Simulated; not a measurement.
# GeSO (1T monolayer (Janus) type, one sheet): from bands to localised orbitals, part 3 of 3

Where do the localised orbitals of GeSO (1T monolayer (Janus) type, one sheet) sit, how far are they spread, and how do the settings change that? The runs, in order: PBE, anion s p, 6×6×1; PBE, anion s p, 12×12×1; PBE, anion p, 6×6×1; PBE, cation s and anion p, disentangled, 6×6×1; r2SCAN, anion s p, 6×6×1; r2SCAN, cation s and anion p, disentangled, 6×6×1; r2SCAN, anion p, 6×6×1; PBE with spin-orbit coupling, anion s p, 6×6×1; PBE with spin-orbit coupling, anion p, 6×6×1; PBE with spin-orbit coupling, cation s and anion p, disentangled, 6×6×1 (level, trial orbitals, Wannier mesh).

Plane waves, PAW; one sheet in a cell with vacuum, so ε is a mean over the cell's height. Earlier steps stand in the parts before.

## 9. PBE with spin-orbit coupling, anion s p, 6×6×1

Contents of input.yaml:

```yaml
crystal:
  lattice:
    - [3.1581423967, 0.0, 0.0]
    - [-1.5790711983, 2.7350315443, 0.0]
    - [0.0, 0.0, 28.6526853976]
  atoms:
    - { symbol: Ge, position: [0.0, 0.0, 0.3200239022] }
    - { symbol: O, position: [0.3333333333, 0.6666666667, 0.351669018] }
    - { symbol: S, position: [0.6666666667, 0.3333333333, 0.270627132] }
  periodic: [true, true, false]
kpoints:
  mp_grid: { grid: [9, 9, 1] }
  band_path:
    path:
      - [0, 0, 0]
      - [0.5, 0, 0]
      - [0.3333333333333, 0.3333333333333, 0]
      - [0, 0, 0]
    npoints: 10
hamiltonian:
  xc: pbe
scf:
  occupations: { method: fixed }
  n_extra_bands: 6
magnetization:
  noncollinear: true
  spin_orbit: true
output:
  forces: false
  stress: false
  eigenvalues: true
  wannier:
    kmesh: [6, 6, 1]
    projections:
      - { species: O, l: s, shell: 2 }
      - { species: O, l: p, shell: 2 }
      - { species: S, l: s, shell: 3 }
      - { species: S, l: p, shell: 3 }
    minimise: true
    write_hr: true
    conv_tol: 1.0e-08
    max_iter: 3000
```

Output, cut to the lines that bear on the results:

```text
scf.n_extra_bands = 6 over 26 filled bands (N_el = 26.0): the run solves 32 bands
[...]
Pseudopotentials: kind: paw_fr
Pseudopotential: Ge, paw_fr, valence charge 14, recommended cutoff 420 eV (normal), Ge.paw#standard-fr
Pseudopotential: O, paw_fr, valence charge 6, recommended cutoff 420 eV (normal), O.paw#standard-fr
Pseudopotential: S, paw_fr, valence charge 6, recommended cutoff 420 eV (normal), S.paw#standard-fr
[...]
  site 2: m = (+0.0000, +0.0000, +0.0000) μB, |m| = 0.0000 μB  (R = 0.95 Å)
Free energy (F): -5763.833520 eV
[...]
E sigma→0 (E₀):  -5763.833520 eV
Fermi energy:    -5.990757 eV
[...]
--- Band table (eV; the first three rows and the last of 12) ---
[...]
  ° read free of the cell's end (the report's vacuum.weakly_bound_levels)
Wannier search: line search 1 of at most 3000: gauge-dependent spread (as the search counts it) 5.8244298 Å², largest recent change 1.1e0 Å² and fall left 5.8e-2 Å² against conv_tol 1.0e-8 Å², 0 stops escaped
```

Wall time 44 s (1 × NVIDIA H100 80GB HBM3 with 2 threads of AMD EPYC 7R13 (Zen 3), shared host); peak host memory 1.4 GiB.

wannier.win names the bands that the functions span: 11-26 (counted from 1; 26 are filled).

The head of wannier.spreads.toml:

```toml
omega_i_ang2 = 15.241853946974288
omega_d_ang2 = 0.018540330620633833
omega_od_ang2 = 2.1088813596723974
omega_total_ang2 = 17.369275637267318
least_projectability = 0.673639666802533
b_vectors_match_mmn = true
n_iter = 53
converged = true
rejected_fitted_steps = 3
```

The functions (centres in Å, on-site energies from the top of the filled bands):

| n | x | y | z | spread (Å²) | on-site (eV) | nearest atoms | distance (Å) |
| --- | --- | --- | --- | --- | --- | --- | --- |
| 1 | 0.000 | 1.823 | 10.343 | 0.682 | -6.666 | O2 | 0.27 |
| 2 | 0.000 | 1.823 | 10.343 | 0.682 | -6.666 | O2 | 0.27 |
| 3 | 0.388 | 2.048 | 9.846 | 0.870 | -8.718 | O2 | 0.50 |
| 4 | 0.388 | 2.048 | 9.846 | 0.870 | -8.718 | O2 | 0.50 |
| 5 | -0.388 | 2.048 | 9.846 | 0.870 | -8.718 | O2 | 0.50 |
| 6 | -0.388 | 2.048 | 9.846 | 0.870 | -8.718 | O2 | 0.50 |
| 7 | 0.000 | 1.375 | 9.846 | 0.870 | -8.718 | O2 | 0.50 |
| 8 | 0.000 | 1.375 | 9.846 | 0.870 | -8.718 | O2 | 0.50 |
| 9 | 1.579 | 0.912 | 7.375 | 1.337 | -5.851 | S3 | 0.38 |
| 10 | 1.579 | 0.912 | 7.375 | 1.337 | -5.851 | S3 | 0.38 |
| 11 | 1.025 | 0.592 | 8.194 | 1.352 | -6.144 | S3 | 0.78 |
| 12 | 1.025 | 0.592 | 8.194 | 1.352 | -6.144 | S3 | 0.78 |
| 13 | 2.133 | 0.592 | 8.194 | 1.352 | -6.144 | S3 | 0.78 |
| 14 | 2.133 | 0.592 | 8.194 | 1.352 | -6.144 | S3 | 0.78 |
| 15 | 1.579 | 1.551 | 8.194 | 1.352 | -6.144 | S3 | 0.78 |
| 16 | 1.579 | 1.551 | 8.194 | 1.352 | -6.144 | S3 | 0.78 |

Along the path each interpolated band stays within 0.00, 0.00, 0.01, 0.01, 0.02, 0.02, 0.01, 0.01, 0.02, 0.01, 0.05, 0.04 and so on, 0.05 at most for the rest, eV of the nearest computed level, from the lowest band up.

## 10. PBE with spin-orbit coupling, anion p, 6×6×1

input.yaml: that of step 9 with these lines changed.

```diff
@@ -33,7 +33,3 @@
     kmesh: [6, 6, 1]
-    projections:
-      - { species: O, l: s, shell: 2 }
-      - { species: O, l: p, shell: 2 }
-      - { species: S, l: s, shell: 3 }
-      - { species: S, l: p, shell: 3 }
+    projections: [{ species: O, l: p, shell: 2 }, { species: S, l: p, shell: 3 }]
     minimise: true
```

Output:

```text
scf.n_extra_bands = 6 over 26 filled bands (N_el = 26.0): the run solves 32 bands
[... 10 set-up lines as earlier in the session ...]
non-collinear run that drives no moment, with spin-orbit: no starting moment large enough to seed its density (crystal.atoms[].spin), no starting occupations that ask for one, no magnetisation constraint and no magnetic field, so the semilocal B_xc is pinned to zero
Crystal: 3 atoms, lattice volume = 247.491 Å³
Basis set: ecut = 420 eV, 4811 PW (Γ)
Bands: 32, of which v1, the nominal top of the filled ones, is band 26 counted from 1 (25 counted from 0)
Symmetry: 6 space group operations + 6 with time reversal
Magnetic group: BNS 156.50 (UNI 1280), of the structure as read, at distance tolerance 6.3e-5 Å
k-points: 12 of 81 (time reversal used)
Projection manifold: j_resolved (fully-relativistic pseudo-atomic orbitals)
Non-local potential: Ge, projectors of the file, l = 0: 2, l = 1: 4, l = 2: 6, l = 3: 2
Non-local potential: O, projectors of the file, l = 0: 2, l = 1: 4, l = 2: 2
Non-local potential: S, projectors of the file, l = 0: 2, l = 1: 4, l = 2: 4
[... 4 set-up lines as earlier in the session ...]
Initial density: superposition of atomic densities (neutral atoms: chi_scale 0, normalization atom)
[... 2 set-up lines as earlier in the session ...]
SCF iter   1: F=—  HF=-5765.353093 eV  |F-HF|=—  |Δ(HF+E_count)|=         —  Δρ=4.74e-2  dr2=5.95e0  dr2_m=0.00e0 (ungated)  ethr=3.10e-3  |M|=0.00e0 ∫|m|=0.00e0 μB  |m|>n=0.0e0 m-floor=0.0e0 τ_xc=0.0e0  β_m=0.30  ⟨swp⟩=8.6  Hψ=2101  notcnv=0  defer=24
preconditioner: auto → none  [insulator: Δε(μ)=1.139 eV  Ē_g=18.534 eV  n_scr=16 (ndim 8)  ℏωp=12.0 eV  f_vac=0.789  ε∞_Penn≈1.4]
SCF iter   2: F=—  HF=-5764.141749 eV  |F-HF|=—  |Δ(HF+E_count)|=    1.21e0  Δρ=2.29e-2  dr2=2.12e0  dr2_m=0.00e0 (ungated)  ethr=3.10e-3  |M|=0.00e0 ∫|m|=0.00e0 μB  |m|>n=0.0e0 m-floor=0.0e0 τ_xc=0.0e0  β_m=0.28  ⟨swp⟩=6.7  Hψ=1096  notcnv=0  defer=28
SCF iter   3: F=—  HF=-5763.975794 eV  |F-HF|=—  |Δ(HF+E_count)|=   1.66e-1  Δρ=1.43e-2  dr2=1.08e0  dr2_m=0.00e0 (ungated)  ethr=3.10e-3  |M|=0.00e0 ∫|m|=0.00e0 μB  |m|>n=0.0e0 m-floor=0.0e0 τ_xc=0.0e0  β_m=0.25  ⟨swp⟩=7.4  Hψ=917  notcnv=0  defer=27
SCF iter   4: F=—  HF=-5763.843953 eV  |F-HF|=—  |Δ(HF+E_count)|=   1.32e-1  Δρ=9.24e-3  dr2=1.52e-1  dr2_m=0.00e0 (ungated)  ethr=3.10e-3  |M|=0.00e0 ∫|m|=0.00e0 μB  |m|>n=0.0e0 m-floor=0.0e0 τ_xc=0.0e0  β_m=0.37  ⟨swp⟩=4.1  Hψ=588  notcnv=0  defer=26
SCF iter   5: F=—  HF=-5763.831700 eV  |F-HF|=—  |Δ(HF+E_count)|=   1.23e-2  Δρ=3.12e-3  dr2=8.61e-3  dr2_m=0.00e0 (ungated)  ethr=5.86e-4  |M|=0.00e0 ∫|m|=0.00e0 μB  |m|>n=0.0e0 m-floor=0.0e0 τ_xc=0.0e0  β_m=0.47  ⟨swp⟩=4.7  Hψ=791  notcnv=0  defer=28
SCF iter   6: F=—  HF=-5763.833417 eV  |F-HF|=—  |Δ(HF+E_count)|=   1.72e-3  Δρ=8.17e-4  dr2=1.70e-3  dr2_m=0.00e0 (ungated)  ethr=3.31e-5  |M|=0.00e0 ∫|m|=0.00e0 μB  |m|>n=0.0e0 m-floor=0.0e0 τ_xc=0.0e0  β_m=0.51  ⟨swp⟩=5.0  Hψ=904  notcnv=0  defer=26
SCF iter   7: F=—  HF=-5763.833426 eV  |F-HF|=—  |Δ(HF+E_count)|=   9.29e-6  Δρ=1.21e-4  dr2=2.63e-5  dr2_m=0.00e0 (ungated)  ethr=6.54e-6  |M|=0.00e0 ∫|m|=0.00e0 μB  |m|>n=0.0e0 m-floor=0.0e0 τ_xc=0.0e0  β_m=0.55  ⟨swp⟩=5.0  Hψ=759  notcnv=0  defer=28
SCF iter   8: F=—  HF=-5763.833521 eV  |F-HF|=—  |Δ(HF+E_count)|=   9.45e-5  Δρ=5.02e-5  dr2=5.66e-6  dr2_m=0.00e0 (ungated)  ethr=1.01e-7  |M|=0.00e0 ∫|m|=0.00e0 μB  |m|>n=0.0e0 m-floor=0.0e0 τ_xc=0.0e0  β_m=0.73  ⟨swp⟩=3.7  Hψ=860  notcnv=0  defer=26
SCF iter   9: F=—  HF=-5763.833521 eV  |F-HF|=—  |Δ(HF+E_count)|=   4.09e-7  Δρ=2.76e-5  dr2=2.86e-6  dr2_m=0.00e0 (ungated)  ethr=2.18e-8  |M|=0.00e0 ∫|m|=0.00e0 μB  |m|>n=0.0e0 m-floor=0.0e0 τ_xc=0.0e0  β_m=0.60  ⟨swp⟩=3.0  Hψ=781  notcnv=0  defer=26
SCF iter  10: F=—  HF=-5763.833520 eV  |F-HF|=—  |Δ(HF+E_count)|=   1.07e-6  Δρ=1.05e-5  dr2=3.59e-7  dr2_m=0.00e0 (ungated)  ethr=1.10e-8  |M|=0.00e0 ∫|m|=0.00e0 μB  |m|>n=0.0e0 m-floor=0.0e0 τ_xc=0.0e0  β_m=0.69  ⟨swp⟩=2.3  Hψ=698  notcnv=0  defer=24
SCF iter  11: F=-5763.833520 eV  HF=-5763.833520 eV  |F-HF|=3.84e-8  |Δ(HF+E_count)|=   1.64e-7  Δρ=2.97e-6  dr2=2.82e-8  dr2_m=0.00e0 (ungated)  ethr=3.85e-10  |M|=0.00e0 ∫|m|=0.00e0 μB  |m|>n=0.0e0 m-floor=0.0e0 τ_xc=0.0e0  ⟨swp⟩=25.3  Hψ=2888  notcnv=0
SCF 1 converged in 11 iterations: F = -5763.833520 eV  dr2 = 2.82e-8
NSCF: frozen V_eff on 31 k-points
NSCF: frozen V_eff on 9 k-points
the Wannier pass solved 9 of the 36 points of its mesh, and has the states at the others by symmetry: states obtained by the crystal's operations at points that were solved too leave a residual of 1.26e-13 eV (read by the count's bands and the next), within 5.56e-6 eV
SCF converged after 11 iterations
Magnetization: |M| = 0.0000 μB,  M = (+0.0000, +0.0000, +0.0000) μB
Absolute magnetization: 0.0000 μB (∫|m|)
  site 0: m = (+0.0000, +0.0000, +0.0000) μB, |m| = 0.0000 μB  (R = 0.84 Å)
  site 1: m = (+0.0000, +0.0000, +0.0000) μB, |m| = 0.0000 μB  (R = 0.84 Å)
  site 2: m = (+0.0000, +0.0000, +0.0000) μB, |m| = 0.0000 μB  (R = 0.95 Å)
Free energy (F): -5763.833520 eV
Harris-Foulkes:  -5763.833520 eV  (|F-HF|=3.84e-8)
Internal energy: -5763.833520 eV  (E = F + TS)
E sigma→0 (E₀):  -5763.833520 eV
Fermi energy:    -5.990757 eV
--- Per-component energies (eV) ---
  E_band       = -522.310674
  E_kinetic    = 394.652487
  E_local      = -45861.829537  (includes V_loc(G=0)·N_el)
  E_nonlocal   = 499.732053
  E_hartree    = 22525.936079
  E_xc         = -246.170967
  E_vxc        = -246.092816  (∫ρ·V_xc dr)
  E_paw        = -2782.682893  (= ΣΔE_a)
  E_vpaw       = -360.641148  (= ΣTr[D̂ρ^β])
  E_aug_tail   = 0.002691  (compensation charges beyond the density's cutoff)
  E_ewald      = 19706.526567
  E_smearing   = -0.000000  (= −TS)
  E_closure    = 0.000000  (closes the sum)
  Σ components = -5763.833520   (vs F -5763.833520, Δ=0.00e0)
--- Band table (eV; the first three rows and the last of 12) ---
  k-point 0: bands = ["-31.5703", "-31.5703", "-31.5692", "-31.5692", "-31.0104", "-31.0104", "-30.9796", "-30.9796", "-30.9748", "-30.9748", "-25.6772", "-25.6772", "-20.7366", "-20.7366", "-12.5222", "-12.5222", "-9.4549", "-9.4549", "-9.4187", "-9.4187", "-8.1914", "-8.1914", "-6.0806", "-6.0806", "-5.9908", "-5.9908", "-5.3518", "-5.3518", "-0.9368", "-0.9368", "-0.6633", "-0.6633"]
  k-point 1: bands = ["-31.5776", "-31.5713", "-31.5666", "-31.5647", "-31.0186", "-31.0042", "-30.9820", "-30.9787", "-30.9751", "-30.9738", "-25.5577", "-25.5575", "-20.5736", "-20.5711", "-12.5773", "-12.5770", "-10.0420", "-10.0320", "-9.6124", "-9.6109", "-8.0758", "-8.0582", "-7.1459", "-7.1396", "-6.2101", "-6.2100", "-4.7739", "-4.7484", "-1.0215 (-1.0215°)", "-0.9280", "-0.5498", "-0.5493"]
  k-point 2: bands = ["-31.5878", "-31.5752", "-31.5624", "-31.5619", "-31.0280", "-31.0078", "-30.9859", "-30.9838", "-30.9671", "-30.9633", "-25.2316", "-25.2308", "-20.1115", "-20.1066", "-13.0407", "-13.0371", "-10.8927", "-10.8874", "-10.0264", "-10.0246", "-8.8580", "-8.8519", "-7.8961", "-7.8922", "-6.5819", "-6.5813", "-3.9792", "-3.9703", "-1.7346", "-1.6397", "0.0300", "0.0361"]
  k-point 11: bands = ["-31.5943", "-31.5863", "-31.5705", "-31.5553", "-31.0329", "-31.0227", "-31.0004", "-30.9887", "-30.9560", "-30.9484", "-24.2763", "-24.2738", "-18.2187", "-18.2037", "-15.5595", "-15.5566", "-12.0043", "-11.9728", "-11.5284", "-11.5108", "-11.0345", "-11.0223", "-8.1532", "-8.1343", "-7.5952", "-7.5933", "-3.4853", "-3.4772", "-0.3479", "-0.2425", "0.9897", "0.9953"]
  ° read free of the cell's end (the report's vacuum.weakly_bound_levels)
Wannier search: line search 1 of at most 3000: gauge-dependent spread (as the search counts it) 0.8533529 Å², largest recent change 1.7e-1 Å² and fall left 1.6e-4 Å² against conv_tol 1.0e-8 Å², 0 stops escaped
```

It took 44 s on 1 × NVIDIA H100 80GB HBM3 with 2 threads of AMD EPYC 7R13 (Zen 3), shared host; peak host memory 1.4 GiB.

wannier.win names the bands that the functions span: 15-26 (counted from 1; 26 are filled).

The head of wannier.spreads.toml:

```toml
omega_i_ang2 = 19.155405496398345
omega_d_ang2 = 0.06553247337196783
omega_od_ang2 = 0.7852246613197729
omega_total_ang2 = 20.006162631090085
least_projectability = 0.4525218773652809
b_vectors_match_mmn = true
n_iter = 95
converged = true
rejected_fitted_steps = 4
```

The functions (centres in Å, on-site energies from the top of the filled bands):

| n | x | y | z | spread (Å²) | on-site (eV) | nearest atoms | distance (Å) |
| --- | --- | --- | --- | --- | --- | --- | --- |
| 1 | 0.023 | 1.837 | 10.026 | 1.050 | -3.384 | O2 | 0.06 |
| 2 | 0.023 | 1.837 | 10.026 | 1.050 | -3.384 | O2 | 0.06 |
| 3 | -0.072 | 1.918 | 9.900 | 1.377 | -5.207 | O2 | 0.21 |
| 4 | -0.072 | 1.918 | 9.900 | 1.377 | -5.207 | O2 | 0.21 |
| 5 | 0.046 | 1.714 | 9.899 | 1.377 | -5.202 | O2 | 0.21 |
| 6 | 0.046 | 1.714 | 9.899 | 1.377 | -5.202 | O2 | 0.21 |
| 7 | 1.587 | 0.908 | 7.780 | 1.914 | -3.660 | S3 | 0.03 |
| 8 | 1.587 | 0.908 | 7.780 | 1.914 | -3.660 | S3 | 0.03 |
| 9 | 1.478 | 0.755 | 8.074 | 2.143 | -3.757 | S3 | 0.37 |
| 10 | 1.478 | 0.755 | 8.074 | 2.143 | -3.757 | S3 | 0.37 |
| 11 | 1.667 | 1.076 | 8.074 | 2.143 | -3.760 | S3 | 0.37 |
| 12 | 1.667 | 1.076 | 8.074 | 2.143 | -3.760 | S3 | 0.37 |

Along the path each interpolated band stays within 0.03, 0.03, 0.01, 0.01, 0.02, 0.01, 0.04, 0.03, 0.06, 0.05, 0.02, 0.04 eV of the nearest computed level, from the lowest band up.

## 11. PBE with spin-orbit coupling, cation s and anion p, disentangled, 6×6×1

input.yaml: that of step 10 with these lines changed.

```diff
@@ -23,3 +23,3 @@
   occupations: { method: fixed }
-  n_extra_bands: 6
+  n_extra_bands: 14
 magnetization:
@@ -33,3 +33,6 @@
     kmesh: [6, 6, 1]
-    projections: [{ species: O, l: p, shell: 2 }, { species: S, l: p, shell: 3 }]
+    projections:
+      - { species: Ge, l: s, shell: 4 }
+      - { species: O, l: p, shell: 2 }
+      - { species: S, l: p, shell: 3 }
     minimise: true
@@ -38 +41,2 @@
     max_iter: 3000
+    disentanglement: { window: [-15.99, 6.65], frozen_window: [-12.99, -4.55] }
```

Output, cut to the lines that bear on the results:

```text
scf.n_extra_bands = 14 over 26 filled bands (N_el = 26.0): the run solves 40 bands
[...]
[... 5 set-up lines as earlier in the session ...]
[...]
Fermi energy:    -5.990657 eV
[...]
--- Band table (eV; the first three rows and the last of 12) ---
[...]
  ° read free of the cell's end (the report's vacuum.weakly_bound_levels)
Wannier search: line search 1 of at most 3000: gauge-dependent spread (as the search counts it) 1.2866889 Å², largest recent change 8.2e-1 Å² and fall left 8.3e-4 Å² against conv_tol 1.0e-8 Å², 0 stops escaped
WARN: <dir> 32 periodic images of 32 elements of H(R) lie 4.88e-4 to 1.95e-3 Å beyond their element's nearest image, near the 9.77e-4 Å window within which an element is shared among its images; whether they share it moves the interpolated H(k) by 2.4e-2 eV (Frobenius norm, root mean [...]
```

It took 80 s on 1 × NVIDIA H100 80GB HBM3 with 2 threads of AMD EPYC 7R13 (Zen 3), shared host; peak host memory 1.5 GiB.

The windows are typed on the program's own energy scale, on which the last band filled by count tops at -5.99 eV.

The head of wannier.spreads.toml:

```toml
omega_i_ang2 = 21.368145401041787
omega_d_ang2 = 0.12903594549074598
omega_od_ang2 = 1.1524168297678274
omega_total_ang2 = 22.64959817630036
least_projectability = 0.27034335063102843
b_vectors_match_mmn = true
n_iter = 16
converged = true
rejected_fitted_steps = 0
dis_converged = true
dis_n_iter = 628
dis_n_moved = 0
dis_level_miss = 0.01403720318789749
```

The functions (centres in Å, on-site energies from the top of the filled bands):

| n | x | y | z | spread (Å²) | on-site (eV) | nearest atoms | distance (Å) |
| --- | --- | --- | --- | --- | --- | --- | --- |
| 1 | 0.000 | -0.001 | 9.395 | 2.277 | -1.403 | Ge1 | 0.23 |
| 2 | 0.000 | -0.001 | 9.395 | 2.277 | -1.403 | Ge1 | 0.23 |
| 3 | 0.000 | 1.825 | 10.052 | 0.988 | -3.221 | O2 | 0.02 |
| 4 | 0.000 | 1.825 | 10.052 | 0.988 | -3.221 | O2 | 0.02 |
| 5 | 0.000 | 1.869 | 9.950 | 1.200 | -4.193 | O2 | 0.13 |
| 6 | 0.000 | 1.869 | 9.950 | 1.200 | -4.193 | O2 | 0.13 |
| 7 | 0.000 | 1.775 | 9.950 | 1.199 | -4.190 | O2 | 0.13 |
| 8 | 0.000 | 1.775 | 9.950 | 1.199 | -4.190 | O2 | 0.13 |
| 9 | 1.579 | 0.912 | 7.672 | 1.670 | -3.143 | S3 | 0.08 |
| 10 | 1.579 | 0.912 | 7.672 | 1.670 | -3.143 | S3 | 0.08 |
| 11 | 1.579 | 0.810 | 7.967 | 1.995 | -3.272 | S3 | 0.24 |
| 12 | 1.579 | 0.810 | 7.967 | 1.995 | -3.272 | S3 | 0.24 |
| 13 | 1.579 | 1.017 | 7.967 | 1.996 | -3.265 | S3 | 0.24 |
| 14 | 1.579 | 1.017 | 7.967 | 1.996 | -3.265 | S3 | 0.24 |

Along the path each interpolated band stays within 0.54, 0.54, 0.02, 0.02, 0.02, 0.02, 0.04, 0.03, 0.05, 0.06, 0.01, 0.02 and so on, 0.46 at most for the rest, eV of the nearest computed level, from the lowest band up; bands outside the frozen window needn't match, and between the mesh's points a coarse mesh lets the others stray too.

The least projectability is 0.27: some state is hardly reached by the trial orbitals.

## 12. All runs side by side

| run | functions | total spread (Å²) | invariant part (Å²) | mean spread (Å²) | largest miss of a band (eV) | time |
| --- | --- | --- | --- | --- | --- | --- |
| PBE, anion s p, 6×6×1 | 8 | 8.682 | 7.618 | 1.085 | 0.07 | 42 s |
| PBE, anion s p, 12×12×1 | 8 | 9.181 | 8.150 | 1.148 | 0.01 | 56 s |
| PBE, anion p, 6×6×1 | 6 | 10.001 | 9.576 | 1.667 | 0.06 | 43 s |
| PBE, cation s and anion p, disentangled, 6×6×1 | 7 | 11.323 | 10.683 | 1.618 | 0.52 | 78 s |
| r2SCAN, anion s p, 6×6×1 | 8 | 8.443 | 7.412 | 1.055 | 0.06 | 43 s |
| r2SCAN, cation s and anion p, disentangled, 6×6×1 | 7 | 11.171 | 10.538 | 1.596 | 0.58 | 71 s |
| r2SCAN, anion p, 6×6×1 | 6 | 9.685 | 9.301 | 1.614 | 0.05 | 30 s |
| PBE with spin-orbit coupling, anion s p, 6×6×1 | 16 | 17.369 | 15.242 | 1.086 | 0.05 | 44 s |
| PBE with spin-orbit coupling, anion p, 6×6×1 | 12 | 20.006 | 19.155 | 1.667 | 0.06 | 44 s |
| PBE with spin-orbit coupling, cation s and anion p, disentangled, 6×6×1 | 14 | 22.650 | 21.368 | 1.618 | 0.54 | 80 s |

## 13. Summary of results

This closing draws on all 3 parts.

| quantity | value |
| --- | --- |
| total spread, PBE, anion s p, 6×6×1 | 8.68 Å² over 8 functions |
| total spread, PBE, anion s p, 12×12×1 | 9.18 Å² over 8 functions |
| total spread, PBE, anion p, 6×6×1 | 10.00 Å² over 6 functions |
| total spread, PBE, cation s and anion p, disentangled, 6×6×1 | 11.32 Å² over 7 functions |
| total spread, r2SCAN, anion s p, 6×6×1 | 8.44 Å² over 8 functions |
| total spread, r2SCAN, cation s and anion p, disentangled, 6×6×1 | 11.17 Å² over 7 functions |
| total spread, r2SCAN, anion p, 6×6×1 | 9.69 Å² over 6 functions |
| total spread, PBE with spin-orbit coupling, anion s p, 6×6×1 | 17.37 Å² over 16 functions |
| total spread, PBE with spin-orbit coupling, anion p, 6×6×1 | 20.01 Å² over 12 functions |
| total spread, PBE with spin-orbit coupling, cation s and anion p, disentangled, 6×6×1 | 22.65 Å² over 14 functions |
| centres of the first set | 0.27 to 0.78 Å from the nearest atom |

**Reading.** With PBE, anion s p, 6×6×1 the 8 functions move off the atoms, with a mean spread of 1.09 Å²; 88 % of the total is gauge invariant. The total spread goes from 8.68 Å² on 6×6×1 to 9.18 Å² on 12×12×1: finite differences in k understate it on coarse meshes, while the largest miss of a band goes from 0.07 to 0.01 eV. On one set and mesh the functional gives 8.68 (PBE), 8.44 (r2SCAN) Å². The disentangled models miss some band by up to 0.6 eV, which may lie outside their frozen windows.
